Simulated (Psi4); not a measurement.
# SiNH3ClO (SMILES [NH][SiH](O)Cl): UMP2/def2-SVP

Aim: the vertical ionisation energy of SiNH3ClO at UMP2/def2-SVP, from 2 runs. 

The calculation is run with Psi4 1.11.

11 further runs of the same task are left out: 9 that didn't finish, 2 set aside as unsound or not needed.

### 1 The structure to begin with

SiNH3ClO: 7 atoms, total charge 0, spin state doublet. As SMILES, `[NH][SiH](O)Cl`. The shape is that of a PBE0-D4/def2-TZVP optimisation. This is one conformer, not always the lowest.

Bond lengths: N1–Si2 1.738 Å, Si2–O3 1.624 Å, Si2–Cl4 2.056 Å, N1–H5 1.022 Å, Si2–H6 1.475 Å, O3–H7 0.960 Å. Angles: N1–Si2–O3 110.0°, N1–Si2–Cl4 103.5°, O3–Si2–Cl4 112.0°, N1–Si2–H6 116.4°, O3–Si2–H6 106.1°, Cl4–Si2–H6 109.1°, Si2–N1–H5 114.8°, Si2–O3–H7 118.0°.

### 2 A single-point energy at UMP2/def2-SVP

input.json

```json
{
 "schema_name": "qcschema_input",
 "schema_version": 1,
 "molecule": {
  "schema_name": "qcschema_molecule",
  "schema_version": 2,
  "symbols": ["N", "Si", "O", "Cl", "H", "H", "H"],
  "geometry": [-0.58562613, 2.10043059, -1.66125824, -0.13965076, -0.2159957, 0.62436551, 2.76958261, -1.19109438, 0.57598852, -2.62671931, -3.01203447, -0.41762947, -2.17601963, 3.16963763, -1.42919987, -0.65875853, 0.52950126, 3.25921065, 3.53303196, -1.50875734, -1.03783759],
  "molecular_charge": 0,
  "molecular_multiplicity": 2,
  "fix_symmetry": "c1",
  "fix_com": true,
  "fix_orientation": true
 },
 "driver": "energy",
 "model": {
  "method": "mp2",
  "basis": "def2-SVP"
 },
 "keywords": {
  "reference": "uhf",
  "puream": true,
  "e_convergence": 1e-09,
  "d_convergence": 1e-08,
  "scf_type": "pk",
  "num_frozen_docc": 12,
  "mp2_type": "conv",
  "maxiter": 100
 }
}
```

On the command line:

```
$ psi4 --qcschema input.json -n 1 --memory 2200MB
```

stdout:

```text
[...]
  Running in c1 symmetry.
[...]
  Nuclear repulsion =  216.933065398246640
[...]
  Multiplicity = 2
[...]
  Nalpha       = 25
  Nbeta        = 24
[...]
    Number of basis functions: 79
[...]
   @UHF iter   1:  -879.06958000702332   -7.69573e-01   6.39702e-03 DIIS/ADIIS
[...]
   @UHF iter  19:  -879.22719414487710   -1.13687e-12   4.04332e-09 DIIS
[...]
   @S^2 Observed:                7.572147444E-01
[...]
    Orbital Energies [Eh]
    ---------------------
    Alpha Occupied:
       1A   -104.786356     2A    -68.834939     3A    -20.570157
       4A    -15.595604     5A    -10.551143     6A     -8.025992
       7A     -8.023277     8A     -8.023076     9A     -6.197602
      10A     -4.309809    11A     -4.308616    12A     -4.307725
      13A     -1.346215    14A     -1.157501    15A     -1.092177
      16A     -0.770128    17A     -0.678669    18A     -0.610528
      19A     -0.589523    20A     -0.564585    21A     -0.536103
      22A     -0.496222    23A     -0.484434    24A     -0.464720
      25A     -0.453262
    Alpha Virtual:
[...]
  @UHF Final Energy:  -879.22719414487710
   => Energetics <=
    Nuclear Repulsion Energy =            216.9330653982466401
    One-Electron Energy =               -1647.5304447367234388
    Two-Electron Energy =                 551.3701851935998093
    Total Energy =                       -879.2271941448771031
  UHF NO Occupations:
  HONO-2 :   23  A 1.9993205
  HONO-1 :   24  A 1.9977346
[...]
 Multipole Moments:
 ------------------------------------------------------------------------------------
     Multipole            Electronic (a.u.)      Nuclear  (a.u.)        Total (a.u.)
 ------------------------------------------------------------------------------------
 L = 1.  Multiply by 2.5417464519 to convert [e a0] to [Debye]
 Dipole X            :         27.7773395          -27.8538071           -0.0764676
 Dipole Y            :         47.3587682          -46.8638852            0.4948831
 Dipole Z            :          4.5369724           -4.5873102           -0.0503378
 Magnitude           :                                                    0.5032797
[...]
	SCS-MP2 Total Energy (a.u.)        :  -879.75715547026550
	SOS-MP2 Total Energy (a.u.)        :  -879.71127288986872
	SCSN-MP2 Total Energy (a.u.)       :  -879.46945416937228
[...]
	SOS-PI-MP2 Total Energy (a.u.)     :  -879.79195268070066
[...]
	MP2 Total Energy (a.u.)            :  -879.76824084022724
[...]
```

The result, in JSON:

```text
{
 "driver": "energy",
 "model": {
  "method": "mp2",
  "basis": "def2-SVP"
 },
 "success": true,
 "return_result": -879.7682408402272,
 "properties": {
  "calcinfo_nbasis": 79,
  "calcinfo_nmo": 79,
  "calcinfo_nalpha": 25,
  "calcinfo_nbeta": 24,
  "calcinfo_natom": 7,
  "nuclear_repulsion_energy": 216.93306539824664,
  "return_energy": -879.7682408402272,
  "scf_one_electron_energy": -1647.5304447367234,
  "scf_two_electron_energy": 551.3701851935998,
  "scf_dipole_moment": [-0.07646764465554767, 0.4948830626044227, -0.05033776933959011],
  "scf_total_energy": -879.2271941448771,
  "scf_iterations": 19,
  "mp2_same_spin_correlation_energy": -0.13764774119043405,
  "mp2_opposite_spin_correlation_energy": -0.40339895415965193,
  "mp2_singles_energy": 0.0,
  "mp2_doubles_energy": -0.541046695350086,
  "mp2_correlation_energy": -0.5410466953501327,
  "mp2_total_energy": -879.7682408402272
 }
}
```

Wall time 5.7 s (1 thread of AMD EPYC 7R43 (Zen 3), shared host); peak memory 0.34 GiB.

### 3 The singlet cation at the same level

job.dat

```
memory 2.2 GB

molecule {
  1 1
  N     -0.58562613     2.10043059    -1.66125824
  Si    -0.13965076    -0.21599570     0.62436551
  O      2.76958261    -1.19109438     0.57598852
  Cl    -2.62671931    -3.01203447    -0.41762947
  H     -2.17601963     3.16963763    -1.42919987
  H     -0.65875853     0.52950126     3.25921065
  H      3.53303196    -1.50875734    -1.03783759
  units au
  symmetry c1
}

set basis def2-SVP
set puream true
set e_convergence 1e-09
set d_convergence 1e-08
set scf_type pk
set num_frozen_docc 12
set mp2_type conv

energy("mp2")
print_variables()
```

On the command line:

```
$ psi4 -n 1 job.dat job.out
```

job.out:

```text
[...]
  Running in c1 symmetry.
[...]
  Nuclear repulsion =  216.933065398246697
[...]
  Multiplicity = 1
[...]
  Nalpha       = 24
  Nbeta        = 24
[...]
    Number of basis functions: 79
[...]
   @RHF iter   1:  -878.66521656601844   -3.65210e-01   5.94944e-03 ADIIS/DIIS
[...]
   @RHF iter  18:  -878.80232892431127   -8.86757e-12   4.35853e-09 DIIS
[...]
    Orbital Energies [Eh]
    ---------------------
    Doubly Occupied:
       1A   -105.016549     2A    -69.071003     3A    -20.769240
       4A    -16.022416     5A    -10.779142     6A     -8.253342
       7A     -8.250661     8A     -8.250288     9A     -6.436367
      10A     -4.548581    11A     -4.547220    12A     -4.545504
      13A     -1.543852    14A     -1.462734    15A     -1.308581
      16A     -1.038570    17A     -0.948621    18A     -0.880240
      19A     -0.802373    20A     -0.772701    21A     -0.751836
      22A     -0.711377    23A     -0.675659    24A     -0.671140
[...]
  @RHF Final Energy:  -878.80232892431127
   => Energetics <=
    Nuclear Repulsion Energy =            216.9330653982466970
    One-Electron Energy =               -1635.3547902063046422
    Two-Electron Energy =                 539.6193958837466198
    Total Energy =                       -878.8023289243112686
[...]
 Multipole Moments:
 ------------------------------------------------------------------------------------
     Multipole            Electronic (a.u.)      Nuclear  (a.u.)        Total (a.u.)
 ------------------------------------------------------------------------------------
 L = 1.  Multiply by 2.5417464519 to convert [e a0] to [Debye]
 Dipole X            :         -2.5768920            2.2495956           -0.3272964
 Dipole Y            :         -1.2067828            3.5833792            2.3765964
 Dipole Z            :         -1.4825013            0.7165335           -0.7659678
 Magnitude           :                                                    2.5183407
[...]
	SCS-MP2 Total Energy (a.u.)        :  -879.32925470610769
	SOS-MP2 Total Energy (a.u.)        :  -879.28581769139794
	SCSN-MP2 Total Energy (a.u.)       :  -879.03167636197873
[...]
	SOS-PI-MP2 Total Energy (a.u.)     :  -879.36639915257899
[...]
	MP2 Total Energy (a.u.)            :  -879.33554727434614
[...]
```

Wall time 4.8 s (1 thread of AMD EPYC 7R43 (Zen 3), shared host); peak memory 0.34 GiB.

### 4 Summary of results

Level: UMP2/def2-SVP, 12 core orbitals frozen.

```
                                                                    quantity          value
                                              doublet SiNH3ClO: total energy  -879.76824 Eh
doublet SiNH3ClO: HOMO energy (Hartree–Fock orbitals) (highest over α and β)      -11.76 eV
 doublet SiNH3ClO: LUMO energy (Hartree–Fock orbitals) (lowest over α and β)        1.90 eV
              doublet SiNH3ClO: correlation energy (12 core orbitals frozen)     -541.0 mEh
                         doublet SiNH3ClO: ⟨S²⟩ of the reference determinant          0.757
                                                singlet cation: total energy  -879.33555 Eh
                         singlet cation: HOMO energy (Hartree–Fock orbitals)      -18.26 eV
                         singlet cation: LUMO energy (Hartree–Fock orbitals)       -9.33 eV
                       singlet cation: HOMO–LUMO gap (Hartree–Fock orbitals)        8.93 eV
                singlet cation: correlation energy (12 core orbitals frozen)     -533.2 mEh
                          vertical ionisation energy (to the singlet cation)      11.774 eV
```

What this shows: The vertical ionisation energy comes to 11.77 eV (272 kcal/mol). Only the singlet of the ionised species was computed; a triplet could lie lower.
